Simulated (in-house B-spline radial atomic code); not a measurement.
**Pa⁵²⁺: binding energies from hole states**

Wanted: ΔSCF binding energies of Pa⁵²⁺.

Method: Dirac-Hartree-Fock, average of configuration, Fermi nucleus, basis-set limit. Code: in-house B-spline radial atomic code version 1.

## 1. What is computed

```
element       : protactinium (Z = 91)
charge        : +52
electrons     : 39
configuration : [Kr] 4d3
Hamiltonian   : Dirac-Coulomb
nucleus       : Fermi, rms radius 5.700 fm
```

Outer shells as boxes (Hund's rule):

[Kr] 4d3
```
[Kr] core
4d [↑ ][↑ ][↑ ][  ][  ]
```

The boxes draw the filling by Hund's rule, which heavy ions in jj coupling don't follow; these runs average over all states of the configuration.

Settings, as recorded:

```ini
Z = 91
electrons = 39.0
configuration = [Kr] 4d3
hamiltonian = dirac
method = hf
spin_polarised = False
nucleus = fermi
rms_radius = 5.699522479557397
mass_number = 231
atomic_mass = 231.0358825
speed_of_light = 137.035999084
```

From the earlier run of the reference: total energy -25281.093637 hartree. Levels, eight at most:

```csv
orbital,occupation,energy (eV),<r> (bohr)
3p3/2,4,-6848.88,0.1557
3d3/2,4,-6303.32,0.1345
3d5/2,6,-6126.50,0.1396
4s1/2,2,-3725.55,0.2995
4p1/2,2,-3559.57,0.2950
4p3/2,4,-3277.88,0.3201
4d3/2,1.2,-3045.53,0.3071
4d5/2,1.8,-2988.51,0.3141
```

## 2. The 3d3/2 hole

In configurations, a minus sign after the shell means j = l − 1/2 and a plus sign j = l + 1/2; the count of electrons follows.

Changes to the settings of step 1:

```diff
@@ -1,4 +1,4 @@
 Z = 91
-electrons = 39.0
-configuration = [Kr] 4d3
+electrons = 38.0
+configuration = 1s2 2s2 2p6 3s2 3p6 3d-3 3d+6 4s2 4p6 4d3
 hamiltonian = dirac
```

From the run's result record (rounded, not every field):

```text
{
  "status": "converged",
  "iterations": 8,
  "energy [hartree]": {"total": -25049.7675099, "kinetic": 30899.5626215, "nuclear": -60342.0053844, "coulomb": 4726.1294879, "exact_exchange": -333.454234884},
  "breit [hartree]": {"gaunt": 38.73895, "retardation": -4.009246, "frequency_dependence": -0.9610465},
  "qed [hartree]": {"self_energy": 32.36894, "uehling": -7.937666, "wichmann_kroll": 0.417229},
  "recoil [hartree]": 0.03610792,
  "total_with_corrections [hartree]": -24991.1142424,
  "orbitals [hartree, bohr; first row names the columns]": [
    ["name", "occ", "eps", "<r>"],
    ["1s1/2", 2.0, -4275.9991, 0.013879],
    ["2s1/2", 2.0, -889.65422, 0.057403],
    ["2p1/2", 2.0, -860.48857, 0.046598],
    ["2p3/2", 4.0, -727.08385, 0.056614],
    ["3s1/2", 2.0, -302.02247, 0.14713],
    ["3p1/2", 2.0, -288.94951, 0.13824],
    ["3p3/2", 4.0, -257.11318, 0.15498],
    ["3d3/2", 3.0, -237.5414, 0.1336],
    ["3d5/2", 6.0, -231.02142, 0.13866],
    ["4s1/2", 2.0, -140.44344, 0.29714],
    ["4p1/2", 2.0, -134.3729, 0.29244],
    ["4p3/2", 4.0, -123.83217, 0.31716],
    ["4d3/2", 1.2, -115.35867, 0.30386],
    ["4d5/2", 1.8, -113.29554, 0.31036]
  ],
  "sum_r [bohr^k]": {"-1": 663.2308, "1": 6.256769, "2": 1.606142},
  "energy_minus_base [hartree]": 231.326127,
  "energy_minus_base_with_corrections [hartree]": 231.008418
}
```

Wall time 0.77 s (1 thread, shared host).

energy_minus_base is the energy less that of the reference run.

## 3. The 3d5/2 hole

Changes to the settings of step 2:

```diff
@@ -2,3 +2,3 @@
 electrons = 38.0
-configuration = 1s2 2s2 2p6 3s2 3p6 3d-3 3d+6 4s2 4p6 4d3
+configuration = 1s2 2s2 2p6 3s2 3p6 3d-4 3d+5 4s2 4p6 4d3
 hamiltonian = dirac
```

Result record:

```text
{
  "status": "converged",
  "iterations": 8,
  "energy [hartree]": {"total": -25056.2415853, "kinetic": 30919.3224054, "nuclear": -60372.7254132, "coulomb": 4730.89208963, "exact_exchange": -333.730667035},
  "breit [hartree]": {"gaunt": 38.84361, "retardation": -4.010324, "frequency_dependence": -0.9564379},
  "qed [hartree]": {"self_energy": 32.35238, "uehling": -7.937319, "wichmann_kroll": 0.4172117},
  "recoil [hartree]": 0.0360897,
  "total_with_corrections [hartree]": -24997.496377,
  "orbitals [hartree, bohr; first row names the columns]": [
    ["name", "occ", "eps", "<r>"],
    ["1s1/2", 2.0, -4275.6557, 0.013879],
    ["2s1/2", 2.0, -889.39381, 0.057407],
    ["2p1/2", 2.0, -860.4405, 0.04662],
    ["2p3/2", 4.0, -726.66329, 0.056609],
    ["3s1/2", 2.0, -301.9384, 0.14716],
    ["3p1/2", 2.0, -289.29526, 0.13822],
    ["3p3/2", 4.0, -256.8529, 0.15506],
    ["3d3/2", 4.0, -237.51743, 0.13372],
    ["3d5/2", 5.0, -230.87922, 0.13867],
    ["4s1/2", 2.0, -140.4226, 0.29718],
    ["4p1/2", 2.0, -134.38608, 0.29244],
    ["4p3/2", 4.0, -123.79656, 0.31724],
    ["4d3/2", 1.2, -115.42745, 0.30355],
    ["4d5/2", 1.8, -113.21421, 0.31067]
  ],
  "sum_r [bohr^k]": {"-1": 663.5684, "1": 6.253135, "2": 1.60535},
  "energy_minus_base [hartree]": 224.852052,
  "energy_minus_base_with_corrections [hartree]": 224.626283
}
```

It took 0.83 s on 1 thread, shared host.

Radial density 4πr²n(r) and radial functions P(r) = rR(r):

```csv
r (bohr),4πr²n,3d5/2,4d5/2
0.00113,25.37,0.0001,0.0001
0.00162,39.89,0.0002,0.0002
0.00232,60.18,0.0006,0.0004
0.00334,86.29,0.0018,0.0012
0.00480,114.0,0.0050,0.0033
0.00690,135.2,0.0135,0.0090
0.00992,139.9,0.0358,0.0238
0.0143,128.8,0.0919,0.0610
0.0205,125.1,0.2207,0.1457
0.0295,151.3,0.4970,0.3245
0.0424,174.0,1.0055,0.6412
0.0609,145.3,1.7594,1.0628
0.0876,134.0,2.5262,1.3252
0.126,151.3,2.7508,0.8864
0.181,84.34,2.0467,-0.5071
0.260,56.57,0.8973,-1.8931
0.374,35.62,0.1868,-1.7798
0.537,3.915,0.0139,-0.6607
0.772,0.04007,0.0002,-0.0777
1.11,1.670e-05,0.0000,-0.0019
```

Clear maxima of the radial density (full grid of the record): 0.0083, 0.042, 0.13 bohr.

X-ray form factor of the spherical density:

```csv
sinθ/λ (1/Å),f (electrons)
0,38.000
0.1,37.882
0.2,37.532
0.3,36.960
0.4,36.185
0.6,34.124
0.8,31.577
1,28.801
1.4,23.430
1.8,19.141
2.5,14.366
4,8.494
6,5.104
```

## 4. The 4s hole

Changes to the settings of step 3:

```diff
@@ -2,3 +2,3 @@
 electrons = 38.0
-configuration = 1s2 2s2 2p6 3s2 3p6 3d-4 3d+5 4s2 4p6 4d3
+configuration = 1s2 2s2 2p6 3s2 3p6 3d10 4s1 4p6 4d3
 hamiltonian = dirac
```

Result record:

```text
{
  "status": "converged",
  "iterations": 8,
  "energy [hartree]": {"total": -25144.2209418, "kinetic": 30964.9727667, "nuclear": -60581.7146653, "coulomb": 4810.85185129, "exact_exchange": -338.330894386},
  "breit [hartree]": {"gaunt": 38.95075, "retardation": -4.028862, "frequency_dependence": -0.9606722},
  "qed [hartree]": {"self_energy": 32.18811, "uehling": -7.894999, "wichmann_kroll": 0.4150984},
  "recoil [hartree]": 0.03593653,
  "total_with_corrections [hartree]": -25085.5155806,
  "orbitals [hartree, bohr; first row names the columns]": [
    ["name", "occ", "eps", "<r>"],
    ["1s1/2", 2.0, -4272.6542, 0.013879],
    ["2s1/2", 2.0, -886.13723, 0.057431],
    ["2p1/2", 2.0, -857.15586, 0.046626],
    ["2p3/2", 4.0, -723.56076, 0.056642],
    ["3s1/2", 2.0, -299.87489, 0.14769],
    ["3p1/2", 2.0, -287.08843, 0.13866],
    ["3p3/2", 4.0, -255.10966, 0.15555],
    ["3d3/2", 4.0, -235.16247, 0.13434],
    ["3d5/2", 6.0, -228.64441, 0.13937],
    ["4s1/2", 1.0, -139.83418, 0.29821],
    ["4p1/2", 2.0, -133.41922, 0.29383],
    ["4p3/2", 4.0, -122.96493, 0.31885],
    ["4d3/2", 1.2, -114.65816, 0.30537],
    ["4d5/2", 1.8, -112.53261, 0.31228]
  ],
  "sum_r [bohr^k]": {"-1": 665.8642, "1": 6.120754, "2": 1.542484},
  "energy_minus_base [hartree]": 136.872695,
  "energy_minus_base_with_corrections [hartree]": 136.60708
}
```

It took 0.79 s on 1 thread, shared host.

## 5. The 4p1/2 hole

Changes to the settings of step 4:

```diff
@@ -2,3 +2,3 @@
 electrons = 38.0
-configuration = 1s2 2s2 2p6 3s2 3p6 3d10 4s1 4p6 4d3
+configuration = 1s2 2s2 2p6 3s2 3p6 3d10 4s2 4p-1 4p+4 4d3
 hamiltonian = dirac
```

Result record:

```text
{
  "status": "converged",
  "iterations": 8,
  "energy [hartree]": {"total": -25150.3254672, "kinetic": 30973.6848914, "nuclear": -60593.3216032, "coulomb": 4808.33775185, "exact_exchange": -339.026507222},
  "breit [hartree]": {"gaunt": 38.85754, "retardation": -4.019331, "frequency_dependence": -0.9631177},
  "qed [hartree]": {"self_energy": 32.32348, "uehling": -7.927613, "wichmann_kroll": 0.4166326},
  "recoil [hartree]": 0.0361604,
  "total_with_corrections [hartree]": -25091.6017068,
  "orbitals [hartree, bohr; first row names the columns]": [
    ["name", "occ", "eps", "<r>"],
    ["1s1/2", 2.0, -4272.9222, 0.013878],
    ["2s1/2", 2.0, -886.31403, 0.05742],
    ["2p1/2", 2.0, -857.19592, 0.046631],
    ["2p3/2", 4.0, -723.69087, 0.056638],
    ["3s1/2", 2.0, -300.02484, 0.14753],
    ["3p1/2", 2.0, -287.03223, 0.13881],
    ["3p3/2", 4.0, -255.18401, 0.15553],
    ["3d3/2", 4.0, -235.1902, 0.13432],
    ["3d5/2", 6.0, -228.70576, 0.13936],
    ["4s1/2", 2.0, -139.51823, 0.29844],
    ["4p1/2", 1.0, -133.77505, 0.29357],
    ["4p3/2", 4.0, -123.15687, 0.31864],
    ["4d3/2", 1.2, -114.5037, 0.30546],
    ["4d5/2", 1.8, -112.60974, 0.31219]
  ],
  "sum_r [bohr^k]": {"-1": 665.9924, "1": 6.1242, "2": 1.544078},
  "energy_minus_base [hartree]": 130.76817,
  "energy_minus_base_with_corrections [hartree]": 130.520954
}
```

Run time: 0.79 s. Hardware: 1 thread, shared host.

## 6. The 4p3/2 hole

Changes to the settings of step 5:

```diff
@@ -2,3 +2,3 @@
 electrons = 38.0
-configuration = 1s2 2s2 2p6 3s2 3p6 3d10 4s2 4p-1 4p+4 4d3
+configuration = 1s2 2s2 2p6 3s2 3p6 3d10 4s2 4p-2 4p+3 4d3
 hamiltonian = dirac
```

Result record:

```text
{
  "status": "converged",
  "iterations": 8,
  "energy [hartree]": {"total": -25160.6688409, "kinetic": 31012.5161838, "nuclear": -60650.5243736, "coulomb": 4816.78384029, "exact_exchange": -339.444491437},
  "breit [hartree]": {"gaunt": 38.9504, "retardation": -4.01878, "frequency_dependence": -0.943623},
  "qed [hartree]": {"self_energy": 32.32341, "uehling": -7.933985, "wichmann_kroll": 0.4170197},
  "recoil [hartree]": 0.03603555,
  "total_with_corrections [hartree]": -25101.8383726,
  "orbitals [hartree, bohr; first row names the columns]": [
    ["name", "occ", "eps", "<r>"],
    ["1s1/2", 2.0, -4272.4425, 0.013879],
    ["2s1/2", 2.0, -886.02818, 0.057423],
    ["2p1/2", 2.0, -857.006, 0.046625],
    ["2p3/2", 4.0, -723.36576, 0.056647],
    ["3s1/2", 2.0, -299.79886, 0.14757],
    ["3p1/2", 2.0, -286.94545, 0.13866],
    ["3p3/2", 4.0, -254.91166, 0.15576],
    ["3d3/2", 4.0, -235.00114, 0.13436],
    ["3d5/2", 6.0, -228.46841, 0.13939],
    ["4s1/2", 2.0, -139.41642, 0.29845],
    ["4p1/2", 2.0, -133.50822, 0.29388],
    ["4p3/2", 3.0, -123.10166, 0.3186],
    ["4d3/2", 1.2, -114.60715, 0.3055],
    ["4d5/2", 1.8, -112.37776, 0.31241]
  ],
  "sum_r [bohr^k]": {"-1": 666.621, "1": 6.101112, "2": 1.52814},
  "energy_minus_base [hartree]": 120.424796,
  "energy_minus_base_with_corrections [hartree]": 120.284288
}
```

Run time: 0.8 s. Hardware: 1 thread, shared host.

## 7. The 4d hole

Changes to the settings of step 6:

```diff
@@ -2,3 +2,3 @@
 electrons = 38.0
-configuration = 1s2 2s2 2p6 3s2 3p6 3d10 4s2 4p-2 4p+3 4d3
+configuration = 1s2 2s2 2p6 3s2 3p6 3d10 4s2 4p6 4d2
 hamiltonian = dirac
```

Result record:

```text
{
  "status": "converged",
  "iterations": 8,
  "energy [hartree]": {"total": -25170.4680669, "kinetic": 31026.0582922, "nuclear": -60670.9619946, "coulomb": 4816.44028735, "exact_exchange": -342.004651855},
  "breit [hartree]": {"gaunt": 39.02307, "retardation": -4.032293, "frequency_dependence": -0.9579671},
  "qed [hartree]": {"self_energy": 32.34525, "uehling": -7.934087, "wichmann_kroll": 0.4170418},
  "recoil [hartree]": 0.03610433,
  "total_with_corrections [hartree]": -25111.5709534,
  "orbitals [hartree, bohr; first row names the columns]": [
    ["name", "occ", "eps", "<r>"],
    ["1s1/2", 2.0, -4272.3038, 0.013879],
    ["2s1/2", 2.0, -886.12307, 0.057426],
    ["2p1/2", 2.0, -857.03965, 0.046628],
    ["2p3/2", 4.0, -723.47933, 0.056644],
    ["3s1/2", 2.0, -299.91531, 0.14754],
    ["3p1/2", 2.0, -287.03561, 0.13864],
    ["3p3/2", 4.0, -255.05511, 0.15554],
    ["3d3/2", 4.0, -235.08224, 0.13434],
    ["3d5/2", 6.0, -228.56395, 0.13937],
    ["4s1/2", 2.0, -139.62857, 0.29842],
    ["4p1/2", 2.0, -133.5137, 0.29386],
    ["4p3/2", 4.0, -123.06466, 0.31874],
    ["4d3/2", 0.8, -114.67416, 0.30541],
    ["4d5/2", 1.2, -112.55375, 0.3123]
  ],
  "sum_r [bohr^k]": {"-1": 666.8456, "1": 6.109229, "2": 1.532938},
  "energy_minus_base [hartree]": 110.62557,
  "energy_minus_base_with_corrections [hartree]": 110.551707
}
```

It took 0.75 s on 1 thread, shared host.

## 8. Binding energies

| hole | ΔSCF (eV) | with Breit, QED, recoil (eV) | −ε of the parent (eV) | −ε less ΔSCF (eV) |
| --- | --- | --- | --- | --- |
| 3d3/2 | 6294.70 | 6286.06 | 6303.32 | 8.61 |
| 3d5/2 | 6118.54 | 6112.39 | 6126.50 | 7.97 |
| 4s | 3724.50 | 3717.27 | 3725.55 | 1.05 |
| 4p1/2 | 3558.38 | 3551.66 | 3559.57 | 1.19 |
| 4p3/2 | 3276.93 | 3273.10 | 3277.88 | 0.95 |
| 4d | 3010.28 | 3008.27 | - | - |

Koopmans' values overshoot, as they freeze the orbitals; relaxation lowers the cost by 8.6 eV for 3d3/2 and 0.95 eV for 4p3/2. The spin-orbit splitting of the 3d hole is 173.67 eV with those corrections. Two partly filled shells share a symmetry and can mix in the average, which may lower the energy, in these hole states: 3d3/2; 3d5/2. A dash stands where an open shell is averaged over j, so that no single parent level belongs to the hole. Values are for the free ion, measured from the vacuum level.
